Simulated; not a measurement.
# Cs3Ge8: one candidate of a structure search, part 2 of 3

The task: take a trial cell of Cs3Ge8 to zero force and stress.

DFT PBE, scalar-relativistic, plane waves, PAW. The steps go on from the part before.

## (4) Final relaxation

The end of the coarse run is made exact in the group found at a tolerance of 0.06 Å and reduced to its primitive cell.

File input.yaml:

```yaml
crystal:
  lattice:
    - [-4.405677143, 4.405677143, 4.405677143]
    - [4.405677143, -4.405677143, 4.405677143]
    - [4.405677143, 4.405677143, -4.405677143]
  atoms:
    - { symbol: Cs, position: [0.0, 0.5, 0.5] }
    - { symbol: Cs, position: [0.5, 0.0, 0.5] }
    - { symbol: Cs, position: [0.5, 0.5, 0.0] }
    - { symbol: Ge, position: [0.2983699842, 0.2983699842, 0.2983699842] }
    - { symbol: Ge, position: [0.0, 0.0, 0.7016300158] }
    - { symbol: Ge, position: [0.0, 0.7016300158, 0.0] }
    - { symbol: Ge, position: [0.7016300158, 0.0, 0.0] }
    - { symbol: Ge, position: [0.7016300158, 0.7016300158, 0.7016300158] }
    - { symbol: Ge, position: [0.0, 0.0, 0.2983699842] }
    - { symbol: Ge, position: [0.0, 0.2983699842, 0.0] }
    - { symbol: Ge, position: [0.2983699842, 0.0, 0.0] }
basis:
  ecutwfc: 420
kpoints:
  mp_grid: { grid: [6, 6, 6] }
hamiltonian:
  xc: pbe
scf:
  occupations: { method: gaussian, width: 0.1 }
output:
  forces: true
  stress: true
  eigenvalues: true
relax:
  adjacent_minimum: "off"
  f_tol: 0.01
  max_steps: 80
  cell: { stress_tol: 0.05 }
```

Run with:

```bash
$ dft run input.yaml --threads 1 --pin off --max-ram 2560MiB --backend cpu --events-out ev --progress --plain --runs-dir out
```

What it wrote:

```text
Warning: RAYON_NUM_THREADS=1 ignored (pool sized by the plan → 1); use --threads N
Engine: dft, x86_64-unknown-linux-gnu
Pseudopotentials: kind: paw
Pseudopotential: Cs, paw, valence charge 9, recommended cutoff 420 eV (normal), Cs.paw
Pseudopotential: Ge, paw, valence charge 14, recommended cutoff 420 eV (normal), Ge.paw
Functional definition: PBE
  parameter kappa = 0.804
  parameter beta = 0.06672455060314922
  exchange = pbe_x(kappa = kappa, mu = beta*pi^2/3)
  correlation = pbe_c(beta = beta)
Crystal: 11 atoms, lattice volume = 342.057 Å³
Basis set: ecut = 420 eV, 6699 PW (Γ), exchange–correlation on 108×108×108 points (8 copies of the dense FFT grid, shifted against one another)
Bands: 84, of which v1, the nominal top of the filled ones, is band 70 counted from 1 (69 counted from 0)
Symmetry: 48 space group operations
Space group: Im-3m (ITA 229), of the structure as read, at distance tolerance 7.0e-5 Å
k-points: 16 of 216
Non-local potential: Cs, projectors of the file, l = 0: 3, l = 1: 2, l = 2: 2, l = 3: 2
Non-local potential: Ge, projectors of the file, l = 0: 2, l = 1: 2, l = 2: 3, l = 3: 1
PAW form: soft (Blöchl's): semilocal exchange-correlation on the pseudo side does not see the compensation charge
PAW one-centre angular grid: Cs, 194 points (default); XC on 64 Gauss nodes
PAW one-centre angular grid: Ge, 590 points (default); XC on 64 Gauss nodes
Initial density: superposition of atomic densities (neutral atoms: chi_scale 0, normalization atom), corrected by the library's trained network
Initial wavefunctions: pseudopotential atomic-orbital guess
Functional: x = pbe(κ = 0.804, μ = 0.2195149727645171), c = pbe(β = 0.06672455060314922)
SCF iter   1: F=—  HF=-51372.135389 eV  |F-HF|=—  |Δ(HF+E_count)|=         —  Δρ=2.97e-3  dr2=9.42e-2  ethr=1.77e-3  ⟨swp⟩=7.0  Hψ=5229  notcnv=0
preconditioner: auto → LDOS  [metal: Δε(μ)=0.024 eV  Ē_g=8.616 eV  σ=0.100 eV  W_gap=0.13  n_scr=78 (ndim 8)  ℏωp=14.6 eV  f_vac=0.057  D(μ)=8.52/eV (n_scr^D=54)  β→1.0]
SCF iter   2: F=—  HF=-51372.109231 eV  |F-HF|=—  |Δ(HF+E_count)|=   2.62e-2  Δρ=1.57e-3  dr2=1.25e-2  ethr=6.78e-5  ⟨swp⟩=2.0  Hψ=2092  notcnv=0  defer=60
SCF iter   3: F=—  HF=-51372.108965 eV  |F-HF|=—  |Δ(HF+E_count)|=   2.66e-4  Δρ=4.83e-4  dr2=2.60e-3  ethr=9.02e-6  ⟨swp⟩=2.0  Hψ=2363  notcnv=0  defer=60
SCF iter   4: F=—  HF=-51372.108377 eV  |F-HF|=—  |Δ(HF+E_count)|=   5.89e-4  Δρ=1.45e-4  dr2=2.84e-4  ethr=1.87e-6  ⟨swp⟩=2.0  Hψ=2360  notcnv=0  defer=60
SCF iter   5: F=—  HF=-51372.108353 eV  |F-HF|=—  |Δ(HF+E_count)|=   2.36e-5  Δρ=8.33e-5  dr2=2.68e-5  ethr=2.04e-7  ⟨swp⟩=2.0  Hψ=2362  notcnv=0  defer=60
SCF iter   6: F=—  HF=-51372.108308 eV  |F-HF|=—  |Δ(HF+E_count)|=   4.47e-5  Δρ=1.91e-5  dr2=2.25e-6  ethr=1.93e-8  ⟨swp⟩=2.0  Hψ=2378  notcnv=0  defer=50
SCF iter   7: F=-51372.108309 eV  HF=-51372.108309 eV  |F-HF|=4.30e-9  |Δ(HF+E_count)|=   5.91e-7  Δρ=2.95e-6  dr2=3.69e-8  ethr=7.19e-11  ⟨swp⟩=9.2  Hψ=6441  notcnv=0
SCF 1 converged in 7 iterations: F = -51372.108309 eV  dr2 = 3.69e-8
relax step   1: F+E_penalty+E_count = -51372.10830881 eV  Δ(F+E_penalty+E_count) = +0.000e0 eV  max|allowed force component| = 2.411e-2 eV/Å  Δτ_max = 0.0000 Å  P = +0.219 GPa  Ω = 342.057 Å³  (7 SCF iters, dr2 threshold 1.00e-7 eV, accepted)
Crystal: 11 atoms, lattice volume = 345.774 Å³
Basis set: ecut = 420 eV, 6819 PW (Γ), exchange–correlation on 108×108×108 points (8 copies of the dense FFT grid, shifted against one another)
Initial density: handed on by an earlier stage of this run
Initial wavefunctions: those handed on with the density
iter 1 solved again at ethr=1.16e-6 eV; its pass at ethr=3.10e-3 eV (dr2=1.61e-3 eV) is discarded
SCF iter   1: F=—  HF=-51372.115838 eV  |F-HF|=—  |Δ(HF+E_count)|=         —  Δρ=7.50e-4  dr2=1.85e-3  ethr=1.16e-6  ⟨swp⟩=2.2  Hψ=5735  notcnv=0
preconditioner: auto → LDOS  [metal: Δε(μ)=0.022 eV  Ē_g=8.593 eV  σ=0.100 eV  W_gap=0.12  n_scr=78 (ndim 8)  ℏωp=14.5 eV  f_vac=0.067  D(μ)=8.42/eV (n_scr^D=54)  β→1.0]
SCF iter   2: F=—  HF=-51372.115435 eV  |F-HF|=—  |Δ(HF+E_count)|=   4.03e-4  Δρ=1.80e-4  dr2=2.28e-4  ethr=1.16e-6  ⟨swp⟩=3.0  Hψ=2627  notcnv=0
SCF iter   3: F=—  HF=-51372.115436 eV  |F-HF|=—  |Δ(HF+E_count)|=   8.58e-7  Δρ=1.24e-4  dr2=6.88e-5  ethr=1.64e-7  ⟨swp⟩=2.0  Hψ=2462  notcnv=0
SCF iter   4: F=—  HF=-51372.115402 eV  |F-HF|=—  |Δ(HF+E_count)|=   3.41e-5  Δρ=2.80e-5  dr2=2.75e-6  ethr=4.95e-8  ⟨swp⟩=2.0  Hψ=2460  notcnv=0
SCF iter   5: F=—  HF=-51372.115402 eV  |F-HF|=—  |Δ(HF+E_count)|=   1.15e-7  Δρ=1.14e-5  dr2=9.30e-7  ethr=1.98e-9  ⟨swp⟩=2.0  Hψ=2461  notcnv=0
SCF iter   6: F=-51372.115402 eV  HF=-51372.115402 eV  |F-HF|=2.26e-8  |Δ(HF+E_count)|=   3.18e-7  Δρ=3.18e-6  dr2=3.63e-8  ethr=8.66e-11  ⟨swp⟩=4.1  Hψ=5722  notcnv=0
SCF 2 converged in 6 iterations: F = -51372.115402 eV  dr2 = 3.63e-8
relax step   2: F+E_penalty+E_count = -51372.11540201 eV  Δ(F+E_penalty+E_count) = -7.093e-3 eV  max|allowed force component| = 2.215e-2 eV/Å  Δτ_max = 0.0119 Å  P = +0.091 GPa  Ω = 345.774 Å³  energy of the carried Pulay correction = -3.081e-4 eV  (6 SCF iters, dr2 threshold 1.20e-7 eV, accepted)
Crystal: 11 atoms, lattice volume = 351.751 Å³
iter 1 solved again at ethr=1.24e-5 eV; its pass at ethr=3.10e-3 eV (dr2=1.72e-2 eV) is discarded
SCF iter   1: F=—  HF=-51372.118472 eV  |F-HF|=—  |Δ(HF+E_count)|=         —  Δρ=2.46e-3  dr2=1.78e-2  ethr=1.24e-5  ⟨swp⟩=2.0  Hψ=6008  notcnv=0
preconditioner: auto → LDOS  [metal: Δε(μ)=0.014 eV  Ē_g=8.628 eV  σ=0.100 eV  W_gap=0.08  n_scr=78 (ndim 8)  ℏωp=14.4 eV  f_vac=0.078  D(μ)=6.58/eV (n_scr^D=42)  β→1.0]
SCF iter   2: F=—  HF=-51372.115092 eV  |F-HF|=—  |Δ(HF+E_count)|=   3.38e-3  Δρ=5.07e-4  dr2=1.97e-3  ethr=1.24e-5  ⟨swp⟩=2.0  Hψ=1771  notcnv=0
SCF iter   3: F=—  HF=-51372.115065 eV  |F-HF|=—  |Δ(HF+E_count)|=   2.67e-5  Δρ=3.50e-4  dr2=7.78e-4  ethr=1.42e-6  ⟨swp⟩=2.0  Hψ=2468  notcnv=0
SCF iter   4: F=—  HF=-51372.114846 eV  |F-HF|=—  |Δ(HF+E_count)|=   2.19e-4  Δρ=6.44e-5  dr2=1.40e-5  ethr=5.60e-7  ⟨swp⟩=2.0  Hψ=2459  notcnv=0
SCF iter   5: F=—  HF=-51372.114836 eV  |F-HF|=—  |Δ(HF+E_count)|=   9.52e-6  Δρ=1.97e-5  dr2=1.79e-6  ethr=1.01e-8  ⟨swp⟩=2.0  Hψ=2470  notcnv=0
SCF iter   6: F=—  HF=-51372.114835 eV  |F-HF|=—  |Δ(HF+E_count)|=   8.77e-7  Δρ=6.25e-6  dr2=8.89e-8  ethr=1.29e-9  ⟨swp⟩=2.0  Hψ=2459  notcnv=0
SCF iter   7: F=-51372.114836 eV  HF=-51372.114836 eV  |F-HF|=4.15e-9  |Δ(HF+E_count)|=   1.00e-7  Δρ=1.05e-6  dr2=3.40e-9  ethr=2.21e-11  ⟨swp⟩=5.7  Hψ=4989  notcnv=0
SCF 3 converged in 7 iterations: F = -51372.114836 eV  dr2 = 3.40e-9
relax step   3: F+E_penalty+E_count = -51372.11483559 eV  Δ(F+E_penalty+E_count) = +5.664e-4 eV  max|allowed force component| = 5.515e-2 eV/Å  Δτ_max = 0.0419 Å  P = +0.366 GPa  Ω = 351.751 Å³  energy of the carried Pulay correction = -7.967e-4 eV  (7 SCF iters, dr2 threshold 3.07e-8 eV, rejected (line search))
Crystal: 11 atoms, lattice volume = 351.032 Å³
iter 1 solved again at ethr=2.97e-6 eV; its pass at ethr=3.10e-3 eV (dr2=4.13e-3 eV) is discarded
SCF iter   1: F=—  HF=-51372.121519 eV  |F-HF|=—  |Δ(HF+E_count)|=         —  Δρ=1.24e-3  dr2=4.19e-3  ethr=2.97e-6  ⟨swp⟩=2.0  Hψ=5073  notcnv=0
preconditioner: auto → LDOS  [metal: Δε(μ)=0.049 eV  Ē_g=8.586 eV  σ=0.100 eV  W_gap=0.26  n_scr=78 (ndim 8)  ℏωp=14.4 eV  f_vac=0.076  D(μ)=7.72/eV (n_scr^D=42)  β→1.0]
SCF iter   2: F=—  HF=-51372.120958 eV  |F-HF|=—  |Δ(HF+E_count)|=   5.62e-4  Δρ=2.74e-4  dr2=7.96e-4  ethr=2.97e-6  ⟨swp⟩=2.5  Hψ=2164  notcnv=0
SCF iter   3: F=—  HF=-51372.120866 eV  |F-HF|=—  |Δ(HF+E_count)|=   9.15e-5  Δρ=1.92e-4  dr2=2.35e-4  ethr=5.73e-7  ⟨swp⟩=2.6  Hψ=2603  notcnv=0
SCF iter   4: F=—  HF=-51372.120814 eV  |F-HF|=—  |Δ(HF+E_count)|=   5.23e-5  Δρ=3.26e-5  dr2=6.05e-6  ethr=1.69e-7  ⟨swp⟩=2.4  Hψ=2485  notcnv=0
SCF iter   5: F=—  HF=-51372.120805 eV  |F-HF|=—  |Δ(HF+E_count)|=   8.75e-6  Δρ=6.66e-6  dr2=1.82e-7  ethr=4.35e-9  ⟨swp⟩=3.0  Hψ=2525  notcnv=0
SCF iter   6: F=—  HF=-51372.120805 eV  |F-HF|=—  |Δ(HF+E_count)|=   2.36e-8  Δρ=3.88e-6  dr2=4.22e-8  ethr=1.31e-10  ⟨swp⟩=2.1  Hψ=2468  notcnv=0
SCF iter   7: F=—  HF=-51372.120805 eV  |F-HF|=—  |Δ(HF+E_count)|=   3.28e-8  Δρ=9.34e-7  dr2=2.70e-9  ethr=3.04e-11  ⟨swp⟩=2.0  Hψ=2460  notcnv=0
SCF iter   8: F=-51372.120805 eV  HF=-51372.120805 eV  |F-HF|=7.28e-12  |Δ(HF+E_count)|=  3.86e-10  Δρ=1.62e-7  dr2=6.41e-11  ethr=1.00e-12  ⟨swp⟩=3.6  Hψ=5711  notcnv=0
SCF 4 converged in 8 iterations: F = -51372.120805 eV  dr2 = 6.41e-11
relax step   4: F+E_penalty+E_count = -51372.12080500 eV  Δ(F+E_penalty+E_count) = -5.403e-3 eV  max|allowed force component| = 8.267e-3 eV/Å  Δτ_max = 0.0204 Å  P = +0.003 GPa  Ω = 351.032 Å³  energy of the carried Pulay correction = -7.384e-4 eV  (8 SCF iters, accepted)
Initial wavefunctions: pseudopotential atomic-orbital guess (no wavefunctions were taken with the density)
iter 1 solved again at ethr=2.76e-7 eV; its pass at ethr=3.10e-3 eV (dr2=3.84e-4 eV) is discarded
SCF iter   1: F=—  HF=-51372.066452 eV  |F-HF|=—  |Δ(HF+E_count)|=         —  Δρ=7.13e-4  dr2=1.42e-4  ethr=2.76e-7  ⟨swp⟩=3.0  Hψ=8546  notcnv=0
preconditioner: auto → LDOS  [metal: Δε(μ)=0.038 eV  Ē_g=8.591 eV  σ=0.100 eV  W_gap=0.21  n_scr=78 (ndim 8)  ℏωp=14.4 eV  f_vac=0.076  D(μ)=7.70/eV (n_scr^D=42)  β→1.0]
SCF iter   2: F=—  HF=-51372.121539 eV  |F-HF|=—  |Δ(HF+E_count)|=   5.51e-2  Δρ=6.56e-5  dr2=7.31e-5  ethr=1.02e-7  ⟨swp⟩=2.1  Hψ=1852  notcnv=0
SCF iter   3: F=—  HF=-51372.121418 eV  |F-HF|=—  |Δ(HF+E_count)|=   1.21e-4  Δρ=4.96e-5  dr2=1.23e-5  ethr=5.26e-8  ⟨swp⟩=2.0  Hψ=1575  notcnv=0
SCF iter   4: F=—  HF=-51372.121517 eV  |F-HF|=—  |Δ(HF+E_count)|=   9.87e-5  Δρ=1.86e-5  dr2=5.08e-6  ethr=8.82e-9  ⟨swp⟩=2.0  Hψ=1864  notcnv=0
SCF iter   5: F=—  HF=-51372.121524 eV  |F-HF|=—  |Δ(HF+E_count)|=   7.57e-6  Δρ=4.35e-6  dr2=1.12e-7  ethr=3.65e-9  ⟨swp⟩=2.0  Hψ=1676  notcnv=0
SCF iter   6: F=—  HF=-51372.121525 eV  |F-HF|=—  |Δ(HF+E_count)|=   1.54e-7  Δρ=8.84e-7  dr2=6.54e-9  ethr=8.05e-11  ⟨swp⟩=2.4  Hψ=2389  notcnv=0
SCF iter   7: F=—  HF=-51372.121525 eV  |F-HF|=—  |Δ(HF+E_count)|=  8.15e-10  Δρ=5.52e-7  dr2=5.16e-10  ethr=4.70e-12  ⟨swp⟩=2.1  Hψ=2465  notcnv=0
SCF iter   8: F=-51372.121525 eV  HF=-51372.121525 eV  |F-HF|=4.37e-11  |Δ(HF+E_count)|=  6.62e-10  Δρ=8.50e-8  dr2=1.82e-11  ethr=1.00e-12  ⟨swp⟩=4.6  Hψ=5019  notcnv=0
SCF 5 converged in 8 iterations: F = -51372.121525 eV  dr2 = 1.82e-11
relax step   5: F+E_penalty+E_count = -51372.12152454 eV  Δ(F+E_penalty+E_count) = -7.195e-4 eV  max|allowed force component| = 8.294e-3 eV/Å  Δτ_max = 0.0000 Å  P = +0.004 GPa  Ω = 351.032 Å³  stress off target by 3.69e-3 GPa  SCF on the basis re-selected at this cell (its energy is not comparable with the rows above)  (8 SCF iters)
basis re-selected at this cell: Δ(F+E_penalty+E_count) = -7.195e-4 eV, ΔP = +0.000 GPa vs the last step (what re-selecting the basis moved, of the pressure what is left beyond the Pulay correction that the steps carried, after the strain that the cell walked since its last selection, with what the two solves' SCF thresholds leave and, on support functions, any second-order correction that the steps lacked; it is no measure of the basis error at this ecutwfc). This SCF's stress stands 3.69e-3 GPa from its target on what of the cell is left free (relax.cell.stress_tol is 5.00e-2 GPa) and its largest allowed force component is 8.29e-3 eV/Å (relax.f_tol is 1.00e-2 eV/Å): within both
SCF converged after 8 iterations
Free energy (F): -51372.121525 eV
Harris-Foulkes:  -51372.121525 eV  (|F-HF|=4.37e-11)
Internal energy: -51372.082898 eV  (E = F + TS)
E sigma→0 (E₀):  -51372.102211 eV
Entropy (-TS):   -0.038627 eV (-3.512 meV/atom)
Fermi energy:    7.391587 eV
--- Per-component energies (eV) ---
  E_band       = -1441.580876
  E_kinetic    = 1310.785205
  E_local      = -24643.656039  (includes V_loc(G=0)·N_el)
  E_nonlocal   = 3420.276847
  E_hartree    = 10948.264112
  E_xc         = -1125.816191
  E_vxc        = -893.295535  (∫ρ·V_xc dr)
  E_paw        = -31340.696665  (= ΣΔE_a)
  E_vpaw       = -2532.222074  (= ΣTr[D̂ρ^β])
  E_aug_tail   = 0.002213  (compensation charges beyond the density's cutoff)
  E_ewald      = -9941.242379
  E_smearing   = -0.038627  (= −TS)
  E_closure    = -0.000000  (closes the sum)
  Σ components = -51372.121525   (vs F -51372.121525, Δ=0.00e0)
--- Forces (eV/Å), atoms counted from 1 ---
  atom   1  Cs     0.00000000     0.00000000    -0.00000000
  atom   2  Cs    -0.00000000     0.00000000    -0.00000000
  atom   3  Cs    -0.00000000     0.00000000     0.00000000
  atom   4  Ge    -0.00829445    -0.00829445    -0.00829445
  atom   5  Ge     0.00829445     0.00829445    -0.00829445
  atom   6  Ge     0.00829445    -0.00829445     0.00829445
  atom   7  Ge    -0.00829445     0.00829445     0.00829445
  atom   8  Ge     0.00829445     0.00829445     0.00829445
  atom   9  Ge    -0.00829445    -0.00829445     0.00829445
  atom  10  Ge    -0.00829445     0.00829445    -0.00829445
  atom  11  Ge     0.00829445    -0.00829445    -0.00829445
  max |Σ_I F_I| component: 1.28e-16 eV/Å
--- Stress (GPa, compression-positive) ---
        0.003685       0.000000      -0.000000
       -0.000000       0.003685       0.000000
        0.000000      -0.000000       0.003685
  P = ⅓ Tr σ = 0.0037 GPa (0.037 kbar)
--- Band table (eV; the first three rows and the last of 16) ---
  k-point 0: bands = ["-17.4396", "-17.4396", "-17.4359", "-17.4359", "-17.4359", "-17.3915", "-17.3782", "-17.3782", "-17.3685", "-17.3685", "-17.3685", "-17.3651", "-17.3651", "-17.3651", "-17.3213", "-17.3213", "-17.3213", "-17.3205", "-17.3205", "-17.3205", "-17.3129", "-17.3129", "-17.3129", "-17.3110", "-17.3110", "-17.3110", "-17.3099", "-17.3099", "-17.3099", "-17.2739", "-17.2739", "-17.2739", "-17.2677", "-17.2677", "-17.2525", "-17.2251", "-17.2251", "-17.2242", "-17.2242", "-17.2242", "-15.6610", "-15.6122", "-15.6122", "-4.3039", "-3.0152", "-3.0152", "-3.0152", "-2.8019", "-2.8019", "-2.8019", "-2.3524", "-2.3524", "-2.3524", "-1.1151", "-1.1151", "-1.1151", "-0.4628", "-0.4628", "-0.4628", "2.9886", "3.8369", "3.9121", "3.9121", "5.2806", "5.2806", "5.2806", "6.7164", "6.7164", "6.7164", "7.5547", "7.5547", "7.5547", "9.1315", "9.1315", "9.1315", "9.1370", "9.1370", "9.5697", "9.6602", "9.6602", "9.6602", "9.9484", "9.9484", "9.9484"]
  k-point 1: bands = ["-17.4405", "-17.4403", "-17.4355", "-17.4353", "-17.4347", "-17.3896", "-17.3784", "-17.3784", "-17.3694", "-17.3692", "-17.3681", "-17.3660", "-17.3656", "-17.3653", "-17.3232", "-17.3216", "-17.3216", "-17.3204", "-17.3201", "-17.3201", "-17.3135", "-17.3134", "-17.3130", "-17.3112", "-17.3107", "-17.3103", "-17.3097", "-17.3090", "-17.3083", "-17.2743", "-17.2729", "-17.2729", "-17.2674", "-17.2674", "-17.2540", "-17.2263", "-17.2253", "-17.2249", "-17.2237", "-17.2233", "-15.6579", "-15.6150", "-15.6124", "-4.3380", "-3.0395", "-2.9441", "-2.9392", "-2.8167", "-2.7826", "-2.7693", "-2.3845", "-2.3825", "-2.3482", "-1.3439", "-1.2535", "-1.2263", "-0.4228", "-0.2435", "-0.1861", "3.1871", "3.4789", "3.9014", "4.0295", "5.2454", "5.2664", "5.3225", "6.2424", "6.6039", "6.6920", "7.4747", "7.5045", "7.8094", "8.6599", "8.8549", "9.1678", "9.3481", "9.4082", "9.4987", "9.5508", "9.7747", "9.9208", "9.9674", "10.2368", "10.3063"]
  k-point 2: bands = ["-17.4417", "-17.4414", "-17.4349", "-17.4342", "-17.4331", "-17.3849", "-17.3790", "-17.3787", "-17.3721", "-17.3705", "-17.3679", "-17.3674", "-17.3666", "-17.3660", "-17.3266", "-17.3219", "-17.3217", "-17.3203", "-17.3196", "-17.3194", "-17.3141", "-17.3137", "-17.3132", "-17.3115", "-17.3110", "-17.3093", "-17.3090", "-17.3069", "-17.3062", "-17.2750", "-17.2711", "-17.2695", "-17.2667", "-17.2667", "-17.2581", "-17.2278", "-17.2263", "-17.2255", "-17.2229", "-17.2227", "-15.6501", "-15.6224", "-15.6129", "-4.3996", "-3.0862", "-2.8462", "-2.8453", "-2.7722", "-2.6711", "-2.6687", "-2.4696", "-2.3977", "-2.3394", "-1.7402", "-1.5636", "-1.3505", "-0.3426", "0.0835", "0.3619", "2.7459", "3.6632", "3.9247", "4.2637", "5.1818", "5.2206", "5.2222", "5.5549", "6.4302", "6.5967", "7.3409", "7.3880", "8.1594", "8.3404", "8.9110", "8.9906", "9.3057", "9.4684", "9.5771", "9.8601", "9.9354", "10.0325", "10.1650", "10.6617", "10.6900"]
  k-point 15: bands = ["-17.4447", "-17.4447", "-17.4312", "-17.4312", "-17.4312", "-17.3800", "-17.3800", "-17.3741", "-17.3741", "-17.3741", "-17.3700", "-17.3700", "-17.3700", "-17.3669", "-17.3276", "-17.3276", "-17.3276", "-17.3180", "-17.3180", "-17.3180", "-17.3147", "-17.3147", "-17.3147", "-17.3067", "-17.3067", "-17.3067", "-17.3053", "-17.3053", "-17.3053", "-17.2784", "-17.2656", "-17.2656", "-17.2656", "-17.2655", "-17.2655", "-17.2299", "-17.2299", "-17.2299", "-17.2198", "-17.2198", "-15.6427", "-15.6427", "-15.5998", "-4.0167", "-3.3712", "-3.3712", "-3.3712", "-2.6823", "-2.6823", "-2.6823", "-2.3226", "-2.3226", "-2.3226", "-1.3983", "-1.3983", "-1.3983", "0.6324", "0.6324", "0.6324", "1.4348", "3.3345", "3.3345", "4.8342", "4.8342", "4.8342", "5.7734", "6.0167", "6.0167", "6.0167", "7.4385", "7.4385", "7.4385", "8.5139", "8.5139", "8.5139", "8.6511", "8.6511", "9.7113", "9.7113", "9.7113", "9.8847", "10.8777", "10.8777", "10.8777"]
--- Relaxed structure (4 steps of the walk, 3 accepted, 1 SCFs on fresh bases) ---
  F+E_penalty+E_count = -51372.12152454 eV   max|allowed force component| = 8.294e-3 eV/Å   (the final SCF, on the basis selected at the relaxed cell)
  cell:  # Å, volume = 351.0317 Å³
    - [-4.4438778693983485, 4.4438778693983485, 4.4438778693983485]
    - [4.4438778693983485, -4.4438778693983485, 4.4438778693983485]
    - [4.4438778693983485, 4.4438778693983485, -4.4438778693983485]
  atoms:
    - { symbol: Cs, position: [-2.6846406760129247e-20, 0.5, 0.5] }
    - { symbol: Cs, position: [0.5, -1.2528323154727e-19, 0.5] }
    - { symbol: Cs, position: [0.5, 0.5, -9.843682478714072e-20] }
    - { symbol: Ge, position: [0.2941379975050422, 0.2941379975050422, 0.2941379975050422] }
    - { symbol: Ge, position: [0.0, 0.0, 0.7058620024949577] }
    - { symbol: Ge, position: [0.0, 0.7058620024949577, 0.0] }
    - { symbol: Ge, position: [0.7058620024949577, 0.0, 0.0] }
    - { symbol: Ge, position: [0.7058620024949577, 0.7058620024949577, 0.7058620024949577] }
    - { symbol: Ge, position: [0.0, 0.0, 0.2941379975050422] }
    - { symbol: Ge, position: [0.0, 0.2941379975050422, 0.0] }
    - { symbol: Ge, position: [0.2941379975050422, 0.0, 0.0] }
```

Run time: 5.8 min. Hardware: 1 thread of Intel Xeon at 2.50GHz (Skylake/Cascade Lake), shared host; peak memory 0.81 GiB.

Step by step:

| step | energy from step 1 (eV/cell) | largest force component (eV/Å) | pressure (GPa) | volume (Å³) |
| --- | --- | --- | --- | --- |
| 1 | 0.0000 | 0.0241 | 0.22 | 342.06 |
| 2 | -0.0071 | 0.0222 | 0.09 | 345.77 |
| 3 | -0.0065 | 0.0551 | 0.37 | 351.75 |
| 4 | -0.0125 | 0.0083 | 0.00 | 351.03 |
| 5 | -0.0132 | 0.0083 | 0.00 | 351.03 |

Step 1 is the start. Step 5 repeats the geometry before it on a plane-wave basis chosen anew for that cell, so its energy need not be comparable with the rows above. Step 3 was tried and not accepted.

Lengths and angles in the start's conventional setting:

|  | before | after | change |
| --- | --- | --- | --- |
| a (Å) | 8.811 | 8.888 | +0.9 % |
| b (Å) | 8.811 | 8.888 | +0.9 % |
| c (Å) | 8.811 | 8.888 | +0.9 % |
| volume (Å³/atom) | 31.10 | 31.91 | +2.6 % |
| shortest distance (Å) | 2.629 | 2.614 | -0.6 % |
| space group (0.01 Å) | Im-3m | Im-3m | same |

Forces and stress were held to the start's 48 operations: a distortion of lower symmetry was not tested.

[end of part 2 of 3]
